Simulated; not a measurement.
# Ti3W2: further runs on a relaxed guess

Aim: for this structure of Ti3W2, compute bands, density of states and charges, tighten the relaxation and compute its phonons.

Method: DFT PBE, scalar-relativistic, plane waves, PAW.

### 1 The starting structure

The structure is orthorhombic, space group Fmmm (No. 69). The conventional cell has a = 3.188 Å, b = 4.577 Å, c = 22.585 Å, α = 90.00°, β = 90.00°, γ = 90.00°. Ti (site symmetry mmm) is surrounded by 4 W at 2.74 Å and 4 Ti at 2.79 Å. Around Ti (site symmetry mm2) lie 2 W at 2.70 Å and 6 Ti at 2.79 to 2.94 Å. Around W (site symmetry mm2) lie 4 Ti at 2.70 to 2.74 Å and 4 W at 2.79 Å.

As a file:

```cif
data_structure
_symmetry_space_group_name_H-M 'Fmmm'
_symmetry_Int_Tables_number 69
_cell_length_a 3.1878
_cell_length_b 4.5772
_cell_length_c 22.5853
_cell_angle_alpha 90.000
_cell_angle_beta 90.000
_cell_angle_gamma 90.000
_cell_volume 329.55
loop_
_atom_site_label
_atom_site_type_symbol
_atom_site_symmetry_multiplicity
_atom_site_Wyckoff_symbol
_atom_site_fract_x
_atom_site_fract_y
_atom_site_fract_z
_atom_site_occupancy
Ti1 Ti 4 b 0.50000 0.00000 0.00000 1
Ti2 Ti 8 i 0.50000 0.00000 0.19520 1
W1 W 8 i 0.50000 0.00000 0.40134 1
```

The cell was relaxed beforehand at this level, from a generated guess; it needn't be the stable form of this composition. At a tolerance of 0.05 Å it has space group Fmmm (No. 69); it has 16.48 Å³/atom, an uncorrected energy of +0.02 eV/atom over the elements.

### 2 Static run: bands, density of states and charges

Input file input.yaml:

```yaml
crystal:
  lattice:
    - [0.0, 2.2886030525, 11.2926580296]
    - [1.5939090122, 0.0, 11.2926580296]
    - [1.5939090122, 2.2886030525, 0.0]
  atoms:
    - { symbol: Ti, position: [0.5, 0.5, 0.5] }
    - { symbol: Ti, position: [0.6952023267, 0.6952023267, 0.3047976733] }
    - { symbol: Ti, position: [0.3047976733, 0.3047976733, 0.6952023267] }
    - { symbol: W, position: [0.9013368131, 0.9013368131, 0.0986631869] }
    - { symbol: W, position: [0.0986631869, 0.0986631869, 0.9013368131] }
basis:
  ecutwfc: 420
kpoints:
  mp_grid: { grid: [14, 14, 14] }
  band_path:
    path:
      - [[0.0, 0.0, 0.0], [0.5, 0.0, 0.5], [1.0, 0.5, 0.5], [0.5, 0.5, 0.0], [0.0, 0.0, 0.0], [0.0, 0.37624291, 0.37624291]]
      - [[1.0, 0.62375709, 0.62375709], [1.0, 0.5, 0.5]]
      - [[0.5, 0.0, 0.5], [0.5, 0.13371813, 0.63371813]]
      - [[0.5, 0.86628187, 0.36628187], [0.5, 0.5, 0.0]]
    npoints: 14
hamiltonian:
  xc: pbe
scf:
  occupations: { method: gaussian, width: 0.1 }
  n_extra_bands: 12
output:
  forces: true
  stress: true
  eigenvalues: true
  populations: true
  dos: { projected: true, de: 0.02, nscf_kmesh: { grid: [17, 17, 17] } }
  bader: true
  write_density: true
  write_potential: true
  elf: true
  volumetric_format: npy
```

The run is started by

```
dft run input.yaml --threads 4 --pin off --max-ram 8192MiB --backend cpu --events-out ev --progress --plain --runs-dir out
```

Log:

```text
Warning: RAYON_NUM_THREADS=4 ignored (pool sized by the plan → 4); use --threads N
basis.fft_grid_basis auto: the FFT boxes are laid along the combinations [[1, -1, 0], [0, 1, 0], [0, 0, 1]] of the cell's own vectors, 2.789, 11.405 and 2.789 Å long. The dense box has 20×80×20 points. Along the cell's own vectors, as sized, it would have 80×80×20, 4.00 times as many. basis.fft_grid_basis: typed keeps the cell's own vectors: state it where this run's energies or levels are differenced outside the engine with another run's, or held beside a run that keeps those vectors. Those combinations have planes normal to reciprocal vector 3, as the cell's own vectors have. Each planar average written beside output.write_density, output.write_potential has a row for each plane of the box: 20. The volumetric files lie along those combinations, not along the cell's own vectors: a cube or XSF file states them, and fields.json those of NumPy files.
scf.n_extra_bands = 12 over 32 filled bands (N_el = 64.0): the run solves 44 bands
Engine: dft, x86_64-unknown-linux-gnu
Pseudopotentials: kind: paw
Pseudopotential: Ti, paw, valence charge 12, recommended cutoff 420 eV (normal), Ti.paw
Pseudopotential: W, paw, valence charge 14, recommended cutoff 420 eV (normal), W.paw
Functional definition: PBE
  parameter kappa = 0.804
  parameter beta = 0.06672455060314922
  exchange = pbe_x(kappa = kappa, mu = beta*pi^2/3)
  correlation = pbe_c(beta = beta)
Crystal: 5 atoms, lattice volume = 82.387 Å³
Basis set: ecut = 420 eV, 1627 PW (Γ), FFT grids on a1−a2, a2, a3, exchange–correlation on 40×160×40 points (8 copies of the dense FFT grid, shifted against one another)
Bands: 44, of which v1, the nominal top of the filled ones, is band 32 counted from 1 (31 counted from 0)
Symmetry: 8 space group operations
Space group: Fmmm (ITA 69), of the structure as read, at distance tolerance 4.4e-5 Å
k-points: 428 of 2744
Non-local potential: Ti, projectors of the file, l = 0: 3, l = 1: 2, l = 2: 3, l = 3: 1
Non-local potential: W, projectors of the file, l = 0: 3, l = 1: 2, l = 2: 2, l = 3: 1
PAW form: soft (Blöchl's): semilocal exchange-correlation on the pseudo side does not see the compensation charge
PAW one-centre angular grid: Ti, 590 points (default); XC on 64 Gauss nodes
PAW one-centre angular grid: W, 590 points (default); XC on 64 Gauss nodes
Initial density: superposition of atomic densities (neutral atoms: chi_scale 0, normalization atom), corrected by the library's trained network
Initial wavefunctions: pseudopotential atomic-orbital guess
Functional: x = pbe(κ = 0.804, μ = 0.2195149727645171), c = pbe(β = 0.06672455060314922)
SCF iter   1: F=—  HF=-28268.590162 eV  |F-HF|=—  |Δ(HF+E_count)|=         —  Δρ=8.08e-3  dr2=3.74e-1  ethr=1.77e-3  ⟨swp⟩=4.4  Hψ=67609  notcnv=0  defer=1
preconditioner: auto → Kerker (q_TF=auto, 2.616 Å⁻¹)  [metal: Δε(μ)=0.001 eV  Ē_g=4.282 eV  σ=0.100 eV  W_gap=0.00  n_scr=24 (ndim 8)  ℏωp=20.0 eV  f_vac=0.000  D(μ)=8.66/eV (n_scr^D=110)]
SCF iter   2: F=—  HF=-28268.581448 eV  |F-HF|=—  |Δ(HF+E_count)|=   8.71e-3  Δρ=3.88e-3  dr2=7.98e-2  ethr=5.84e-4  ⟨swp⟩=1.0  Hψ=22256  notcnv=0  defer=20
SCF iter   3: F=—  HF=-28268.578983 eV  |F-HF|=—  |Δ(HF+E_count)|=   2.47e-3  Δρ=5.22e-4  dr2=2.23e-4  ethr=1.25e-4  ⟨swp⟩=1.0  Hψ=16893  notcnv=0  defer=20
SCF iter   4: F=—  HF=-28268.578955 eV  |F-HF|=—  |Δ(HF+E_count)|=   2.80e-5  Δρ=1.04e-4  dr2=1.24e-5  ethr=3.48e-7  ⟨swp⟩=2.0  Hψ=21105  notcnv=0  defer=20
SCF iter   5: F=—  HF=-28268.578938 eV  |F-HF|=—  |Δ(HF+E_count)|=   1.75e-5  Δρ=2.29e-5  dr2=4.07e-7  ethr=1.93e-8  ⟨swp⟩=2.3  Hψ=23454  notcnv=0  defer=20
SCF iter   6: F=-28268.578937 eV  HF=-28268.578937 eV  |F-HF|=1.99e-8  |Δ(HF+E_count)|=   4.68e-8  Δρ=6.00e-6  dr2=3.48e-8  ethr=1.56e-10  ⟨swp⟩=11.9  Hψ=113881  notcnv=0
SCF 1 converged in 6 iterations: F = -28268.578937 eV  dr2 = 3.48e-8
NSCF: frozen V_eff on 116 k-points
NSCF: frozen V_eff on 729 k-points
SCF converged after 6 iterations
Free energy (F): -28268.578937 eV
Harris-Foulkes:  -28268.578937 eV  (|F-HF|=1.99e-8)
Internal energy: -28268.535748 eV  (E = F + TS)
E sigma→0 (E₀):  -28268.557343 eV
Entropy (-TS):   -0.043190 eV (-8.638 meV/atom)
Fermi energy:    16.735934 eV
--- Per-component energies (eV) ---
  E_band       = -645.179476
  E_kinetic    = 1718.223974
  E_local      = -3753.143771  (includes V_loc(G=0)·N_el)
  E_nonlocal   = 26.662867
  E_hartree    = 1484.888026
  E_xc         = -826.300804
  E_vxc        = -843.591389  (∫ρ·V_xc dr)
  E_paw        = -20268.174432  (= ΣΔE_a)
  E_vpaw       = -763.110467  (= ΣTr[D̂ρ^β])
  E_aug_tail   = 0.000248  (compensation charges beyond the density's cutoff)
  E_ewald      = -6650.691855
  E_smearing   = -0.043190  (= −TS)
  E_closure    = 0.000000  (closes the sum)
  Σ components = -28268.578937   (vs F -28268.578937, Δ=0.00e0)
--- Forces (eV/Å), atoms counted from 1 ---
  atom   1  Ti     0.00000000     0.00000000     0.00000000
  atom   2  Ti     0.00000000     0.00000000     0.00275964
  atom   3  Ti     0.00000000     0.00000000    -0.00275964
  atom   4  W      0.00000000     0.00000000     0.00112104
  atom   5  W      0.00000000     0.00000000    -0.00112104
  max |Σ_I F_I| component: 2.17e-19 eV/Å
--- Stress (GPa, compression-positive) ---
       -0.009378       0.000000       0.000000
        0.000000      -0.002654       0.000000
        0.000000       0.000000       0.014581
  P = ⅓ Tr σ = 0.0008 GPa (0.008 kbar)
--- Band table (eV; the first three rows and the last of 428) ---
  k-point 0: bands = ["-56.5543", "-56.5542", "-39.6798", "-39.6386", "-39.5579", "-20.8722", "-20.8512", "-20.4893", "-20.4872", "-20.3257", "-20.3257", "-16.0244", "-15.8025", "-15.7418", "-15.7176", "-15.6575", "-15.5815", "-15.5660", "-15.5651", "-15.5059", "9.2932", "10.0850", "11.9380", "12.7715", "13.3543", "14.9002", "15.0418", "16.6406", "16.7196", "16.9462", "17.0737", "17.1024", "17.1751", "17.5451", "17.5489", "17.6918", "18.0599", "18.8583", "18.9283", "19.1237", "19.4361", "19.5011", "19.6222", "19.6486"]
  k-point 1: bands = ["-56.5516", "-56.5515", "-39.6754", "-39.6352", "-39.5540", "-20.8660", "-20.8466", "-20.5123", "-20.5110", "-20.3470", "-20.3469", "-16.0191", "-15.8023", "-15.7449", "-15.7254", "-15.6729", "-15.5979", "-15.5805", "-15.5789", "-15.5194", "9.4614", "10.2483", "12.0564", "12.8991", "13.4713", "14.9238", "15.0598", "16.5070", "16.6504", "16.8880", "16.9872", "17.0208", "17.1349", "17.2713", "17.5373", "17.5873", "18.3500", "18.8024", "18.9993", "19.0429", "19.3800", "19.4286", "19.5808", "19.6161"]
  k-point 2: bands = ["-56.5439", "-56.5439", "-39.6629", "-39.6257", "-39.5429", "-20.8489", "-20.8338", "-20.5994", "-20.5984", "-20.3837", "-20.3834", "-16.0051", "-15.8200", "-15.7559", "-15.7391", "-15.7306", "-15.6614", "-15.6093", "-15.6014", "-15.5384", "9.9408", "10.6986", "12.3795", "13.2532", "13.7902", "14.9607", "15.0879", "16.1552", "16.4380", "16.4918", "16.5664", "16.9214", "17.0280", "17.1188", "17.3354", "17.8568", "18.6870", "18.8439", "18.9922", "19.2190", "19.3145", "19.3436", "19.4468", "19.6477"]
  k-point 427: bands = ["-56.5543", "-56.5542", "-39.6798", "-39.6386", "-39.5579", "-20.8727", "-20.8507", "-20.4893", "-20.4872", "-20.3257", "-20.3257", "-16.0281", "-15.7726", "-15.7680", "-15.7177", "-15.6573", "-15.5816", "-15.5660", "-15.5651", "-15.5059", "9.4315", "9.8407", "12.1356", "12.7591", "13.3830", "14.8842", "15.0635", "15.9765", "16.8230", "17.1092", "17.1978", "17.2304", "17.2770", "17.3744", "17.3903", "17.6236", "18.2155", "19.1513", "19.2085", "19.3147", "19.3875", "19.4910", "19.5661", "19.6476"]
--- Löwdin populations: 5 sites ---
  site symbol       q [e]
     0     Ti     11.7389
     1     Ti     11.8037
     2     Ti     11.8037
     3      W     14.0328
     4      W     14.0328
  spilling = 0.009189 (of n_electrons = 64.000000)
--- Bader charges: 5 sites ---
  site symbol  charge [e]  shift [e]
     0     Ti      0.8953     0.0031
     1     Ti      0.4733     0.0018
     2     Ti      0.4734     0.0018
     3      W     -0.9210     0.0033
     4      W     -0.9210     0.0033
  estimated error of the sums over rays = 4.0e-4 e
```

Wall time 97 s (4 threads of Intel Xeon at 2.70GHz, shared host); peak memory 1.9 GiB.

Per atom:

```csv
atom,Löwdin electrons,Bader charge (e),Bader volume (Å³)
Ti1,11.74,+0.90,11.5
Ti2,11.80,+0.47,14.6
Ti3,11.80,+0.47,14.6
W4,14.03,-0.92,20.9
W5,14.03,-0.92,20.9
```

The Löwdin counts miss 0.59 of the 64 electrons, which the atomic orbitals do not span, so they are no charges.

From bands.tsv, the levels nearest the Fermi level at the path's corners, in eV from the Fermi level:

| point | band 28 | band 29 | band 30 | band 31 | band 32 | band 33 | band 34 | band 35 |
| --- | --- | --- | --- | --- | --- | --- | --- | --- |
| Γ | -0.10 | -0.02 | 0.21 | 0.34 | 0.37 | 0.44 | 0.81 | 0.81 |
| Y | -1.45 | -0.99 | -0.84 | -0.50 | 0.83 | 1.17 | 1.59 | 1.66 |
| T | -1.50 | -1.31 | -0.85 | 0.24 | 0.33 | 1.72 | 1.95 | 2.03 |
| Z | -0.76 | 0.09 | 0.37 | 0.46 | 0.49 | 0.54 | 0.64 | 0.65 |
| Γ | -0.10 | -0.02 | 0.21 | 0.34 | 0.37 | 0.44 | 0.81 | 0.81 |
| Σ0 | -1.60 | -1.39 | -1.02 | -0.56 | -0.22 | -0.15 | 0.05 | 2.55 |
| U0 | -1.60 | -1.39 | -1.02 | -0.56 | -0.22 | -0.15 | 0.05 | 2.55 |
| T | -1.50 | -1.31 | -0.85 | 0.24 | 0.33 | 1.72 | 1.95 | 2.03 |
| Y | -1.45 | -0.99 | -0.84 | -0.50 | 0.83 | 1.17 | 1.59 | 1.66 |
| C0 | -1.71 | -1.20 | -0.99 | -0.84 | -0.69 | -0.12 | 1.27 | 1.38 |
| A0 | -1.71 | -1.20 | -0.99 | -0.84 | -0.69 | -0.12 | 1.27 | 1.38 |
| Z | -0.76 | 0.09 | 0.37 | 0.46 | 0.49 | 0.54 | 0.64 | 0.65 |

Counts of states by energy window (eV from the Fermi level), total and by projection:

| from | to | total | Ti 4s | Ti 3d | W 6s | W 5d |
| --- | --- | --- | --- | --- | --- | --- |
| -7 | -6 | 0.40 | 0.12 | 0.01 | 0.21 | 0.02 |
| -6 | -5 | 0.58 | 0.17 | 0.03 | 0.29 | 0.04 |
| -5 | -4 | 1.56 | 0.35 | 0.18 | 0.45 | 0.51 |
| -4 | -3 | 3.58 | 0.68 | 0.65 | 0.30 | 1.83 |
| -3 | -2 | 4.20 | 0.45 | 1.24 | 0.14 | 2.25 |
| -2 | -1 | 6.46 | 0.21 | 2.51 | 0.13 | 3.39 |
| -1 | 0 | 7.23 | 0.29 | 4.27 | 0.15 | 2.08 |
| 0 | 1 | 5.08 | 0.21 | 3.45 | 0.08 | 0.87 |
| 1 | 2 | 3.42 | 0.04 | 2.30 | 0.02 | 0.95 |

The solved bands begin to run out at 2.8 eV, so nothing above is shown.

Below -7 eV lie 40 or so more states.

Axes a, b and c in the maps are those of this run's conventional cell (a, b, c = 3.188, 4.577, 22.585 Å).

Density in a lattice plane of the grid's cell (edges 3.19 and 22.59 Å, at 0.000 of the third edge), which holds Ti and W.

Ten even steps from '0' (0.18 e/Å³) to '9' (10.23 e/Å³):
```
000000
330003
000000
004940
000000
940004
000000
003330
000000
940004
000000
003330
000000
940004
000000
004940
000000
330003
000000
004940
```
Columns run along the first of these edges and rows up along the second, over one cell in 6 and 20 even steps from the bottom left corner. Atoms in the plane (fractional): Ti at (0.00, 0.50), Ti at (0.50, 0.00), Ti at (0.00, 0.70), Ti at (0.50, 0.20), Ti at (0.00, 0.30), Ti at (0.50, 0.80), W at (0.00, 0.90), W at (0.50, 0.40), W at (0.00, 0.10), W at (0.50, 0.60).

ELF in the same plane.

Values, 12 rows by 6 columns:
```
0.43 0.68 0.20 0.43 0.20 0.67
0.51 0.26 0.34 0.60 0.34 0.26
0.17 0.19 0.19 0.17 0.19 0.19
0.60 0.34 0.26 0.51 0.26 0.34
0.43 0.20 0.68 0.43 0.67 0.20
0.00 0.58 0.13 0.41 0.13 0.58
0.43 0.20 0.67 0.43 0.68 0.20
0.60 0.34 0.26 0.51 0.26 0.34
0.17 0.19 0.19 0.17 0.19 0.19
0.51 0.26 0.34 0.60 0.34 0.26
0.43 0.67 0.20 0.43 0.20 0.68
0.41 0.13 0.58 0.00 0.58 0.13
```
Columns run along the first of these edges and rows up along the second, over one cell in 6 and 12 even steps from the bottom left corner. Atoms in the plane (fractional): Ti at (0.00, 0.50), Ti at (0.50, 0.00), Ti at (0.00, 0.70), Ti at (0.50, 0.20), Ti at (0.00, 0.30), Ti at (0.50, 0.80), W at (0.00, 0.90), W at (0.50, 0.40), W at (0.00, 0.10), W at (0.50, 0.60).

Both are smooth fields of the valence electrons: close to the nuclei they are not physical.

Maxima of ELF outside the ion cores: 0.62 between the atoms, 1.8 Å from Ti.

### 3 Variant: ecutrho_ratio 8, n_extra_bands 4

Input file input.yaml:

```yaml
crystal:
  lattice:
    - [0.0, 2.2886030525, 11.2926580296]
    - [1.5939090122, 0.0, 11.2926580296]
    - [1.5939090122, 2.2886030525, 0.0]
  atoms:
    - { symbol: Ti, position: [0.5, 0.5, 0.5] }
    - { symbol: Ti, position: [0.6952023267, 0.6952023267, 0.3047976733] }
    - { symbol: Ti, position: [0.3047976733, 0.3047976733, 0.6952023267] }
    - { symbol: W, position: [0.9013368131, 0.9013368131, 0.0986631869] }
    - { symbol: W, position: [0.0986631869, 0.0986631869, 0.9013368131] }
basis:
  ecutwfc: 420
  ecutrho_ratio: 8
kpoints:
  mp_grid: { grid: [14, 14, 14] }
hamiltonian:
  xc: pbe
scf:
  occupations: { method: gaussian, width: 0.1 }
  n_extra_bands: 4
output:
  forces: true
  eigenvalues: true
  stress: true
```

The run is started by

```
dft run input.yaml --threads 4 --pin off --max-ram 8192MiB --backend cpu --events-out ev --progress --plain --runs-dir out
```

Log (excerpt; [...] marks lines left out):

```text
Warning: RAYON_NUM_THREADS=4 ignored (pool sized by the plan → 4); use --threads N
[...]
scf.n_extra_bands = 4 over 32 filled bands (N_el = 64.0): the run solves 36 bands
[...]
[... 4 set-up lines as earlier in the session ...]
[...]
Crystal: 5 atoms, lattice volume = 82.387 Å³
[...]
  atom   2  Ti     0.00000000     0.00000000     0.00276150
  atom   3  Ti     0.00000000     0.00000000    -0.00276150
  atom   4  W      0.00000000     0.00000000     0.00111608
  atom   5  W      0.00000000     0.00000000    -0.00111608
[...]
--- Stress (GPa, compression-positive) ---
       -0.009527       0.000000       0.000000
        0.000000      -0.002647       0.000000
        0.000000       0.000000       0.014399
  P = ⅓ Tr σ = 0.0007 GPa (0.007 kbar)
--- Band table (eV; the first three rows and the last of 428) ---
[...]
```

Wall time 31 s (4 threads of Intel Xeon at 2.70GHz, shared host); peak memory 1.1 GiB.

```csv
run,ending,energy change,pressure (GPa),gap (eV),force (eV/Å),cycles,time
step 2,converged,0,0.0,0.00,0.00,6,97 s
variant,converged,0.0 meV/atom,0.0,0.00,0.00,7,31 s
```

Changing the numerical grids and band count hardly moves the energy: 0.0 meV/atom.

(Continued in part 2 of 3.)
